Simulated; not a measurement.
# Monolayer Ti2CF2 (M2XT2-hcp type, a generated structure): what a tunnelling microscope would see, part 2 of 3

Aim: relax monolayer Ti2CF2 (M2XT2-hcp type, a generated structure), then simulate its STM images at several biases.

DFT PBE+D3(BJ), scalar-relativistic, plane waves, PAW. Earlier steps stand in the parts before.

### 4 Relaxing the atoms

Contents of input.yaml:

```yaml
crystal:
  lattice:
    - [2.951737292, 0.0, 0.0]
    - [-1.475868646, 2.5562794801, 0.0]
    - [0.0, 0.0, 23.0677209213]
  atoms:
    - { symbol: Ti, position: [0.3333333333, 0.6666666667, 0.5522100519] }
    - { symbol: Ti, position: [0.6666666667, 0.3333333333, 0.4477899523] }
    - { symbol: C, position: [0.0, 0.0, 0.5000000075] }
    - { symbol: F, position: [0.0, 0.0, 0.6098444215] }
    - { symbol: F, position: [0.0, 0.0, 0.3901555785] }
basis:
  ecutwfc: 600.0
  fft_grid_basis: typed
kpoints:
  mp_grid: { grid: [12, 12, 1] }
hamiltonian:
  xc: pbe
  dispersion: d3bj
  pseudopotentials: { kind: paw }
scf:
  occupations: { method: gaussian, width: 0.05 }
output:
  forces: true
  eigenvalues: true
efield:
  axis: 3
  dipole_correction: true
  ramp_width: 0.04
relax:
  adjacent_minimum: "off"
  f_tol: 0.04
  max_steps: 40
```

The run is started by

```
$ dft run input.yaml --threads 1 --pin off --max-ram 2211MiB --backend cpu --events-out ev --progress --plain --runs-dir out
```

What it wrote:

```text
Warning: RAYON_NUM_THREADS=1 ignored (pool sized by the plan → 1); use --threads N
Engine: dft, aarch64-unknown-linux-gnu
Pseudopotentials: kind: paw
Pseudopotential: Ti, paw, valence charge 12, recommended cutoff 420 eV (normal), Ti.paw
Pseudopotential: C, paw, valence charge 4, recommended cutoff 420 eV (normal), C.paw
Pseudopotential: F, paw, valence charge 7, recommended cutoff 420 eV (normal), F.paw
Functional definition: PBE
  parameter kappa = 0.804
  parameter beta = 0.06672455060314922
  exchange = pbe_x(kappa = kappa, mu = beta*pi^2/3)
  correlation = pbe_c(beta = beta)
Crystal: 5 atoms, lattice volume = 174.057 Å³
Basis set: ecut = 600 eV, 5763 PW (Γ), exchange–correlation on 48×48×384 points (8 copies of the dense FFT grid, shifted against one another)
Bands: 26, of which v1, the nominal top of the filled ones, is band 21 counted from 1 (20 counted from 0)
Symmetry: 6 space group operations
k-points: 19 of 144 (time reversal used)
Non-local potential: Ti, projectors of the file, l = 0: 3, l = 1: 2, l = 2: 3, l = 3: 1
Non-local potential: C, projectors of the file, l = 0: 2, l = 1: 2, l = 2: 1
Non-local potential: F, projectors of the file, l = 0: 2, l = 1: 2, l = 2: 1
PAW form: soft (Blöchl's): semilocal exchange-correlation on the pseudo side does not see the compensation charge
PAW one-centre angular grid: Ti, 590 points (default); XC on 64 Gauss nodes
PAW one-centre angular grid: C, 110 points (default); XC on 64 Gauss nodes
PAW one-centre angular grid: F, 110 points (default); XC on 64 Gauss nodes
Initial density: superposition of atomic densities (neutral atoms: chi_scale 0, normalization atom), corrected by the library's trained network
Initial wavefunctions: pseudopotential atomic-orbital guess
Functional: x = pbe(κ = 0.804, μ = 0.2195149727645171), c = pbe(β = 0.06672455060314922)
SCF iter   1: F=—  HF=-6873.068781 eV  |F-HF|=—  |Δ(HF+E_count)|=         —  Δρ=3.94e-3  dr2=1.76e-2  ethr=1.77e-3  p=0.000 e·Å  D=2.46e-8 V/Å  ΔV_dip=-0.00 eV  dr2_dipole=5.11e-7  V_vac-E_F(+/−)=5.48/5.48 eV  ⟨swp⟩=7.5  Hψ=2521  notcnv=0
efield: sawtooth ramp at fractional position 0.9800 (placed from the atoms, in the widest stretch of the axis that holds none; the zero of the levels goes with the place), width 0.0400; the density the first Hamiltonian is built on has a dipole p = 0.000 e·Å; the dipole correction subtracts the counter field D = 2.46e-8 V/Å, which shifts the + side's vacuum level by -0.00 eV against the − side's; the planar-averaged density in the ramp window peaks in size at 1.9e-5 e/Å³
preconditioner: auto → LDOS  [insulator: Δε(μ)=0.094 eV  Ē_g=10.279 eV  σ=0.050 eV  W_gap=0.64  n_scr=14 (ndim 8)  ℏωp=14.4 eV  f_vac=0.678  D(μ)=0.95/eV (n_scr^D=6)  ε∞_Penn≈2.9  β→1.0]
SCF iter   2: F=—  HF=-6873.074865 eV  |F-HF|=—  |Δ(HF+E_count)|=   6.08e-3  Δρ=3.23e-3  dr2=3.46e-2  ethr=4.19e-5  p=-0.000 e·Å  D=-5.35e-5 V/Å  ΔV_dip=0.00 eV  dr2_dipole=3.83e-6  V_vac-E_F(+/−)=5.15/5.15 eV  ⟨swp⟩=3.7  Hψ=1293  notcnv=0  defer=14
SCF iter   3: F=—  HF=-6873.073397 eV  |F-HF|=—  |Δ(HF+E_count)|=   1.47e-3  Δρ=3.13e-3  dr2=2.72e-2  ethr=4.19e-5  p=0.000 e·Å  D=1.96e-5 V/Å  ΔV_dip=-0.00 eV  dr2_dipole=1.23e-6  V_vac-E_F(+/−)=5.26/5.26 eV  ⟨swp⟩=2.1  Hψ=908  notcnv=0  defer=14
SCF iter   4: F=—  HF=-6873.068978 eV  |F-HF|=—  |Δ(HF+E_count)|=   4.42e-3  Δρ=1.11e-3  dr2=3.99e-3  ethr=4.19e-5  p=0.000 e·Å  D=1.52e-5 V/Å  ΔV_dip=-0.00 eV  dr2_dipole=5.58e-7  V_vac-E_F(+/−)=5.28/5.28 eV  ⟨swp⟩=2.0  Hψ=817  notcnv=0  defer=14
SCF iter   5: F=—  HF=-6873.068244 eV  |F-HF|=—  |Δ(HF+E_count)|=   7.34e-4  Δρ=2.81e-4  dr2=2.30e-4  ethr=9.51e-6  p=-0.000 e·Å  D=-1.79e-6 V/Å  ΔV_dip=0.00 eV  dr2_dipole=3.78e-8  V_vac-E_F(+/−)=5.26/5.26 eV  ⟨swp⟩=2.0  Hψ=653  notcnv=0  defer=14
SCF iter   6: F=-6873.068202 eV  HF=-6873.068208 eV  |F-HF|=5.74e-6  |Δ(HF+E_count)|=   3.66e-5  Δρ=5.08e-5  dr2=6.93e-6  ethr=9.52e-8  p=0.000 e·Å  D=8.91e-6 V/Å  ΔV_dip=-0.00 eV  dr2_dipole=2.25e-7  V_vac-E_F(+/−)=5.26/5.26 eV  ⟨swp⟩=9.2  Hψ=2948  notcnv=0
SCF 1 converged in 6 iterations: F = -6873.068202 eV  dr2 = 6.93e-6
relax step   1: F+E_penalty+E_count = -6873.06820182 eV  Δ(F+E_penalty+E_count) = +0.000e0 eV  max|allowed force component| = 6.579e-3 eV/Å  Δτ_max = 0.0000 Å  (6 SCF iters, dr2 threshold 4.00e-5 eV, accepted)
Initial density: handed on by an earlier stage of this run
Initial wavefunctions: those handed on with the density
iter 1 solved again at ethr=1.65e-8 eV; its pass at ethr=3.10e-3 eV (dr2=6.93e-6 eV) is discarded
SCF iter   1: F=—  HF=-6873.068184 eV  |F-HF|=—  |Δ(HF+E_count)|=         —  Δρ=5.08e-5  dr2=6.94e-6  ethr=1.65e-8  p=0.000 e·Å  D=8.91e-6 V/Å  ΔV_dip=-0.00 eV  dr2_dipole=2.25e-7  V_vac-E_F(+/−)=5.26/5.26 eV  ⟨swp⟩=1.0  Hψ=1444  notcnv=0
efield: sawtooth ramp at fractional position 0.9800 (handed on by an earlier solve), width 0.0400; the density the first Hamiltonian is built on has a dipole p = 0.000 e·Å; the dipole correction subtracts the counter field D = 8.91e-6 V/Å, which shifts the + side's vacuum level by -0.00 eV against the − side's; the planar-averaged density in the ramp window peaks in size at 6.8e-8 e/Å³
preconditioner: auto → LDOS  [insulator: Δε(μ)=0.094 eV  Ē_g=10.333 eV  σ=0.050 eV  W_gap=0.64  n_scr=14 (ndim 8)  ℏωp=14.4 eV  f_vac=0.680  D(μ)=0.95/eV (n_scr^D=6)  ε∞_Penn≈2.9  β→1.0]
SCF iter   2: F=—  HF=-6873.068214 eV  |F-HF|=—  |Δ(HF+E_count)|=   3.00e-5  Δρ=1.22e-4  dr2=4.59e-5  ethr=1.65e-8  p=-0.000 e·Å  D=-2.20e-5 V/Å  ΔV_dip=0.00 eV  dr2_dipole=1.29e-6  V_vac-E_F(+/−)=5.26/5.26 eV  ⟨swp⟩=3.1  Hψ=1081  notcnv=0
SCF iter   3: F=—  HF=-6873.068207 eV  |F-HF|=—  |Δ(HF+E_count)|=   6.92e-6  Δρ=1.58e-5  dr2=5.41e-7  ethr=1.65e-8  p=-0.000 e·Å  D=-5.82e-7 V/Å  ΔV_dip=0.00 eV  dr2_dipole=1.98e-9  V_vac-E_F(+/−)=5.26/5.26 eV  ⟨swp⟩=2.1  Hψ=798  notcnv=0
SCF iter   4: F=-6873.068207 eV  HF=-6873.068207 eV  |F-HF|=3.03e-8  |Δ(HF+E_count)|=   1.10e-7  Δρ=3.30e-6  dr2=5.08e-8  ethr=2.38e-10  p=0.000 e·Å  D=1.49e-6 V/Å  ΔV_dip=-0.00 eV  dr2_dipole=5.36e-9  V_vac-E_F(+/−)=5.26/5.26 eV  ⟨swp⟩=4.4  Hψ=2552  notcnv=0
SCF 2 converged in 4 iterations: F = -6873.068207 eV  dr2 = 5.08e-8
relax step   2: F+E_penalty+E_count = -6873.06820688 eV  Δ(F+E_penalty+E_count) = -5.062e-6 eV  max|allowed force component| = 5.882e-3 eV/Å  Δτ_max = 0.0000 Å  (4 SCF iters, accepted)
SCF converged after 4 iterations
Free energy (F): -6873.068207 eV
Harris-Foulkes:  -6873.068207 eV  (|F-HF|=3.03e-8)
Internal energy: -6873.067014 eV  (E = F + TS)
E sigma→0 (E₀):  -6873.067610 eV
Entropy (-TS):   -0.001193 eV (-0.239 meV/atom)
Fermi energy:    0.123456 eV
Dipole field:    D = -0.000104 V/Å  (p = -0.000100 e·Å, saw-weighted, corrected)
Work function:   Φ+ = 5.2607 eV   Φ− = 5.2583 eV
Levels:          The Fermi level and band energies are counted from a zero that moves with the ramp; work functions are not
--- Per-component energies (eV) ---
  E_band       = -853.777689
  E_kinetic    = 1052.415896
  E_local      = -46449.479072  (includes V_loc(G=0)·N_el)
  E_nonlocal   = 187.542310
  E_hartree    = 22673.506173
  E_xc         = -405.930987
  E_vxc        = -512.562304  (∫ρ·V_xc dr)
  E_paw        = -2594.226379  (= ΣΔE_a)
  E_vpaw       = -478.709011  (= ΣTr[D̂ρ^β])
  E_aug_tail   = 0.000920  (compensation charges beyond the density's cutoff)
  E_efield     = 0.000000  (sawtooth field / dipole correction)
  E_vefield    = 0.000000  (∫n·V_field dr)
  E_ewald      = 18664.243746
  E_disp       = -1.139620  (pairwise vdW)
  E_smearing   = -0.001193  (= −TS)
  E_closure    = -0.000000  (closes the sum)
  Σ components = -6873.068207   (vs F -6873.068207, Δ=0.00e0)
--- Forces (eV/Å), atoms counted from 1 ---
  atom   1  Ti     0.00000000     0.00000000    -0.00471385
  atom   2  Ti     0.00000000    -0.00000000     0.00476486
  atom   3  C      0.00000000     0.00000000     0.00013028
  atom   4  F      0.00000000     0.00000000     0.00584474
  atom   5  F      0.00000000     0.00000000    -0.00584638
  max |Σ_I F_I| component: 1.80e-4 eV/Å
--- Band table (eV; the first three rows and the last of 19) ---
  k-point 0: bands = ["-57.3895", "-57.3312", "-33.9855", "-33.6347", "-33.3706", "-33.3706", "-33.3378", "-33.3378", "-24.8659", "-24.8449", "-11.8625", "-7.5455", "-6.2528", "-5.8501", "-5.8501", "-5.8395", "-5.8395", "-3.4510", "-2.5346", "-2.5346", "-0.0094", "0.7044", "0.7044", "1.3397", "1.3397", "2.4028"]
  k-point 1: bands = ["-57.3835", "-57.3270", "-33.9719", "-33.6357", "-33.4057", "-33.3816", "-33.3747", "-33.3426", "-24.8475", "-24.8295", "-11.7752", "-7.4609", "-6.3038", "-5.9776", "-5.9037", "-5.8661", "-5.8486", "-3.4017", "-2.7619", "-2.5478", "0.0438", "0.4236", "0.8052", "1.2931", "1.3764", "2.3520"]
  k-point 2: bands = ["-57.3671", "-57.3156", "-33.9346", "-33.6490", "-33.4980", "-33.4655", "-33.4097", "-33.3574", "-24.7989", "-24.7881", "-11.5321", "-7.2473", "-6.4847", "-6.2923", "-6.0263", "-5.9087", "-5.8845", "-3.4321", "-3.1609", "-2.5733", "-0.2683", "0.3022", "1.0972", "1.2901", "1.4969", "2.3176"]
  k-point 18: bands = ["-57.2744", "-57.2744", "-33.8450", "-33.7723", "-33.7723", "-33.7203", "-33.5684", "-33.5684", "-24.5952", "-24.5925", "-10.1837", "-7.1147", "-7.1147", "-6.6881", "-6.6881", "-6.5434", "-6.1939", "-4.3169", "-4.3168", "-2.7072", "0.2223", "0.2224", "2.0014", "2.0014", "2.0623", "2.8338"]
--- Relaxed structure (2 steps of the walk, 2 accepted, 0 SCFs on fresh bases) ---
  F+E_penalty+E_count = -6873.06820688 eV   max|allowed force component| = 5.882e-3 eV/Å
  atoms:
    - { symbol: Ti, position: [0.3333333333333333, 0.6666666666666667, 0.5522100519] }
    - { symbol: Ti, position: [0.6666666666666667, 0.3333333333333333, 0.44778995229999996] }
    - { symbol: C, position: [0.0, 0.0, 0.5000000075] }
    - { symbol: F, position: [0.0, 0.0, 0.6098444215] }
    - { symbol: F, position: [0.0, 0.0, 0.39015557849999993] }
```

It took 25 s on 1 thread of Arm Neoverse V2, shared host; peak memory 0.48 GiB.

Step by step:

```csv
step,E - E(step 1) (eV/cell),largest force component (eV/Å)
1,0.0000,0.0066
2,0.0000,0.0059
```

Step 1 is the start.

This gives work function 5.26 eV.

### 5 Densities by energy window

The windows are in eV from the zero of bias; a denser mesh resolves them.

input.yaml: that of step 4 with these lines changed.

```diff
@@ -15,3 +15,3 @@
 kpoints:
-  mp_grid: { grid: [12, 12, 1] }
+  mp_grid: { grid: [27, 27, 1] }
 hamiltonian:
@@ -25,2 +25,16 @@
   eigenvalues: true
+  band_densities:
+    - { e_range: [-2.0, -1.0] }
+    - { e_range: [-1.0, -0.5] }
+    - { e_range: [-0.5, -0.25] }
+    - { e_range: [-0.25, 0.0] }
+    - { e_range: [0.0, 0.25] }
+    - { e_range: [0.25, 0.5] }
+    - { e_range: [0.5, 1.0] }
+    - { e_range: [1.0, 1.5] }
+  band_residual_tolerance: 1.0e-05
+  write_potential: true
+  elf: true
+  write_density: true
+  volumetric_format: npy
 efield:
@@ -29,5 +43,7 @@
   ramp_width: 0.04
-relax:
-  adjacent_minimum: "off"
-  f_tol: 0.04
-  max_steps: 40
+checkpoint:
+  read: start.run
+  write: ck
+  compress: false
+  write_wavefunctions: false
+  write_every: 100000
```

The run is started by

```
$ dft run input.yaml --threads 1 --pin off --max-ram 2211MiB --backend cpu --events-out ev --progress --plain --runs-dir out
```

What it wrote:

```text
Warning: RAYON_NUM_THREADS=1 ignored (pool sized by the plan → 1); use --threads N
[... 10 set-up lines as earlier in the session ...]
Crystal: 5 atoms, lattice volume = 174.057 Å³
Basis set: ecut = 600 eV, 5763 PW (Γ), exchange–correlation on 48×48×384 points (8 copies of the dense FFT grid, shifted against one another)
Bands: 26, of which v1, the nominal top of the filled ones, is band 21 counted from 1 (20 counted from 0)
[... 1 set-up line as earlier in the session ...]
k-points: 75 of 729 (time reversal used)
[... 7 set-up lines as earlier in the session ...]
Initial density: read from a saved state, or passed on in memory by an earlier SCF of this step, an earlier step, the calling program or the single point that the run made first
[... 2 set-up lines as earlier in the session ...]
iter 1 solved again at ethr=7.03e-7 eV; its pass at ethr=3.10e-3 eV (dr2=2.95e-4 eV) is discarded
SCF iter   1: F=—  HF=-6873.067716 eV  |F-HF|=—  |Δ(HF+E_count)|=         —  Δρ=1.55e-4  dr2=2.26e-5  ethr=7.03e-7  p=0.000 e·Å  D=1.49e-6 V/Å  ΔV_dip=-0.00 eV  dr2_dipole=6.32e-9  V_vac-E_F(+/−)=5.26/5.26 eV  ⟨swp⟩=4.0  Hψ=15289  notcnv=0
efield: sawtooth ramp at fractional position 0.9800 (handed on by an earlier solve), width 0.0400; the density the first Hamiltonian is built on has a dipole p = 0.000 e·Å; the dipole correction subtracts the counter field D = 1.49e-6 V/Å, which shifts the + side's vacuum level by -0.00 eV against the − side's; the planar-averaged density in the ramp window peaks in size at 4.5e-8 e/Å³
preconditioner: auto → LDOS  [insulator: Δε(μ)=0.070 eV  Ē_g=10.327 eV  σ=0.050 eV  W_gap=0.57  n_scr=14 (ndim 8)  ℏωp=14.4 eV  f_vac=0.680  D(μ)=0.60/eV (n_scr^D=4)  ε∞_Penn≈2.9  β→1.0]
SCF iter   2: F=—  HF=-6873.067835 eV  |F-HF|=—  |Δ(HF+E_count)|=   1.19e-4  Δρ=6.01e-5  dr2=4.86e-6  ethr=5.38e-8  p=-0.000 e·Å  D=-7.53e-6 V/Å  ΔV_dip=0.00 eV  dr2_dipole=8.08e-8  V_vac-E_F(+/−)=5.26/5.26 eV  ⟨swp⟩=2.0  Hψ=3495  notcnv=0
SCF iter   3: F=—  HF=-6873.067835 eV  |F-HF|=—  |Δ(HF+E_count)|=   1.87e-7  Δρ=5.57e-5  dr2=7.60e-6  ethr=1.16e-8  p=0.000 e·Å  D=1.90e-5 V/Å  ΔV_dip=-0.00 eV  dr2_dipole=3.81e-7  V_vac-E_F(+/−)=5.26/5.26 eV  ⟨swp⟩=2.7  Hψ=3607  notcnv=0
SCF iter   4: F=—  HF=-6873.067834 eV  |F-HF|=—  |Δ(HF+E_count)|=   8.99e-7  Δρ=2.01e-5  dr2=5.70e-7  ethr=1.16e-8  p=-0.000 e·Å  D=-9.80e-7 V/Å  ΔV_dip=0.00 eV  dr2_dipole=3.53e-10  V_vac-E_F(+/−)=5.26/5.26 eV  ⟨swp⟩=2.0  Hψ=2866  notcnv=0
SCF iter   5: F=-6873.067834 eV  HF=-6873.067834 eV  |F-HF|=6.21e-8  |Δ(HF+E_count)|=   1.12e-7  Δρ=5.28e-6  dr2=6.93e-8  ethr=2.38e-10  p=0.000 e·Å  D=2.20e-6 V/Å  ΔV_dip=-0.00 eV  dr2_dipole=5.11e-9  V_vac-E_F(+/−)=5.26/5.26 eV  ⟨swp⟩=16.5  Hψ=19450  notcnv=0
SCF 1 converged in 5 iterations: F = -6873.067834 eV  dr2 = 6.93e-8
NSCF: frozen V_eff on 41 k-points
efield: sawtooth ramp at fractional position 0.9800 (kept from the solve that this one continues, or follows in the run), width 0.0400; the density the first Hamiltonian is built on has a dipole p = 0.000 e·Å; the dipole correction subtracts the counter field D = 2.20e-6 V/Å, which shifts the + side's vacuum level by -0.00 eV against the − side's; the planar-averaged density in the ramp window peaks in size at 5.3e-8 e/Å³
WARN: The output density's exchange-correlation potential varies sharply where the density is thin. Do not read a vacuum level from v_tot or v_xc, or from such a field of the output density. On a cell that repeats whose density bears no net charge and no dipole along the vacuum's axis use v_es (v_loc + v_h of the components); under efield.dipole_correction with no amplitude use v_es + v_field, which holds any external_charges[].barrier, or the levels of the report's work_function block, which leave it out; under a non-zero efield.amplitude the vacuum is tilted and has no level; on a cell that repeats and bears such a dipole with no correction it is tilted too, and efield.dipole_correction with no amplitude gives each side of its ramp a level where efield: is served; in a cell that repeats whose density bears a net charge (total_charge, or a fill off its count) it is curved and has none; of a slab under crystal.periodic whose density bears no net charge use v_es, which has a level on each side, short of where the two are joined; of another it falls or rises all the way out and has none; of a slab beside external_charges read slab_vacuum_level instead, which it has where they leave it neutral. The grid or the basis barely resolves most such structure, and the values can differ between equally converged runs; as a rule a tighter scf.convergence.dr2_threshold does not remove it. Where the density itself ripples (under the LDA too) a higher basis.ecutwfc lessens it. The files hold the spikes' plane waves up to the density's cutoff. Files: v_tot_of_output_density and the like, and their columns of v_z.tsv (output.write_potential); v_xc_of_output_density and the like, and their columns of v_comp_z.tsv (output.write_potential_components). Measured: with its Gaussian average of σ = 0.25 Å subtracted twice, the exchange-correlation potential is over 0.1 eV at 18 of the grid points where the equally averaged density (valence and model cores) is under 1e-3 e/Å³, and 0.131 eV at the most among them, at an averaged density of 8.7e-10 e/Å³. The input density's (outcome.potential() and, of a run that writes arrays, v_tot and v_xc) is over 0.1 eV, so measured, at 1 points of its own thin density, 0.127 eV at the most. See output.write_potential in the manual, Limitations
SCF converged after 5 iterations
Free energy (F): -6873.067834 eV
Harris-Foulkes:  -6873.067834 eV  (|F-HF|=6.21e-8)
Internal energy: -6873.067088 eV  (E = F + TS)
E sigma→0 (E₀):  -6873.067461 eV
Entropy (-TS):   -0.000746 eV (-0.149 meV/atom)
Fermi energy:    0.121644 eV
Dipole field:    D = -0.000101 V/Å  (p = -0.000097 e·Å, saw-weighted, corrected)
Work function:   Φ+ = 5.2624 eV   Φ− = 5.2601 eV
Levels:          The Fermi level and band energies are counted from a zero that moves with the ramp; work functions are not
--- Per-component energies (eV) ---
  E_band       = -853.814409
  E_kinetic    = 1052.408681
  E_local      = -46449.422251  (includes V_loc(G=0)·N_el)
  E_nonlocal   = 187.530543
  E_hartree    = 22673.459865
  E_xc         = -405.930056
  E_vxc        = -512.560997  (∫ρ·V_xc dr)
  E_paw        = -2594.218915  (= ΣΔE_a)
  E_vpaw       = -478.697398  (= ΣTr[D̂ρ^β])
  E_aug_tail   = 0.000920  (compensation charges beyond the density's cutoff)
  E_efield     = 0.000000  (sawtooth field / dipole correction)
  E_vefield    = 0.000000  (∫n·V_field dr)
  E_ewald      = 18664.243746
  E_disp       = -1.139620  (pairwise vdW)
  E_smearing   = -0.000746  (= −TS)
  E_closure    = 0.000000  (closes the sum)
  Σ components = -6873.067834   (vs F -6873.067834, Δ=0.00e0)
--- Forces (eV/Å), atoms counted from 1 ---
  atom   1  Ti     0.00000000     0.00000000    -0.01973566
  atom   2  Ti    -0.00000000    -0.00000000     0.01977935
  atom   3  C      0.00000000     0.00000000     0.00011612
  atom   4  F      0.00000000     0.00000000    -0.00158667
  atom   5  F      0.00000000    -0.00000000     0.00159131
  max |Σ_I F_I| component: 1.64e-4 eV/Å
--- Band table (eV; the first three rows and the last of 75) ---
  k-point 0: bands = ["-57.3916", "-57.3333", "-33.9887", "-33.6379", "-33.3720", "-33.3720", "-33.3392", "-33.3392", "-24.8653", "-24.8442", "-11.8639", "-7.5459", "-6.2528", "-5.8493", "-5.8493", "-5.8387", "-5.8387", "-3.4518", "-2.5358", "-2.5358", "-0.0112", "0.7038", "0.7038", "1.3376", "1.3376", "2.4013"]
  k-point 1: bands = ["-57.3905", "-57.3325", "-33.9860", "-33.6380", "-33.3791", "-33.3742", "-33.3468", "-33.3402", "-24.8615", "-24.8411", "-11.8464", "-7.5286", "-6.2623", "-5.8757", "-5.8527", "-5.8524", "-5.8402", "-3.4411", "-2.5834", "-2.5387", "0.0008", "0.6415", "0.7238", "1.3251", "1.3447", "2.3890"]
  k-point 2: bands = ["-57.3869", "-57.3300", "-33.9779", "-33.6385", "-33.3999", "-33.3807", "-33.3686", "-33.3430", "-24.8506", "-24.8321", "-11.7947", "-7.4784", "-6.2924", "-5.9512", "-5.8906", "-5.8621", "-5.8457", "-3.4119", "-2.7182", "-2.5465", "0.0330", "0.4747", "0.7835", "1.2979", "1.3665", "2.3589"]
  k-point 74: bands = ["-57.2766", "-57.2765", "-33.8464", "-33.7745", "-33.7745", "-33.7217", "-33.5709", "-33.5709", "-24.5945", "-24.5918", "-10.1853", "-7.1140", "-7.1140", "-6.6873", "-6.6873", "-6.5434", "-6.1938", "-4.3181", "-4.3181", "-2.7090", "0.2215", "0.2216", "1.9993", "1.9994", "2.0611", "2.8322"]
--- Band densities, each state counted as filled ---
  window                                       electrons  max residual (eV)  cut levels
  e_range: [-2, -1]                             1.086420             3.4e-9           0
  e_range: [-1, -0.5]                           0.543210             3.5e-9           0
  e_range: [-0.5, -0.25]                        0.164609             3.2e-9           0
  e_range: [-0.25, 0]                           0.216735             2.9e-9           0
  e_range: [0, 0.25]                            0.323731             3.3e-6           0
  e_range: [0.25, 0.5]                          0.773663             3.5e-6           0
  e_range: [0.5, 1]                             0.795610             2.7e-6           0
  e_range: [1, 1.5]                             1.947874             2.5e-6           0
```

Run time: 92 s. Hardware: 1 thread of Arm Neoverse V2, shared host; peak memory 0.72 GiB.

From the log: work function 5.26 eV.

band_densities.tsv:

```
# window	n_electrons	max_residual_ev	n_cut_levels
# fermi_ev = 0.121644
# range_zeros_ev = 0.121644
# range_zeros_ev: from where a range's energies are measured, in spin up and in spin down where the run solves two channels
e_range_-2_-1	1.086420	3.436e-9	0
e_range_-1_-0.5	0.543210	3.463e-9	0
e_range_-0.5_-0.25	0.164609	3.202e-9	0
e_range_-0.25_0	0.216735	2.910e-9	0
e_range_0_0.25	0.323731	3.343e-6	0
e_range_0.25_0.5	0.773663	3.452e-6	0
e_range_0.5_1	0.795610	2.697e-6	0
e_range_1_1.5	1.947874	2.489e-6	0
```

(Continued in part 3 of 3.)
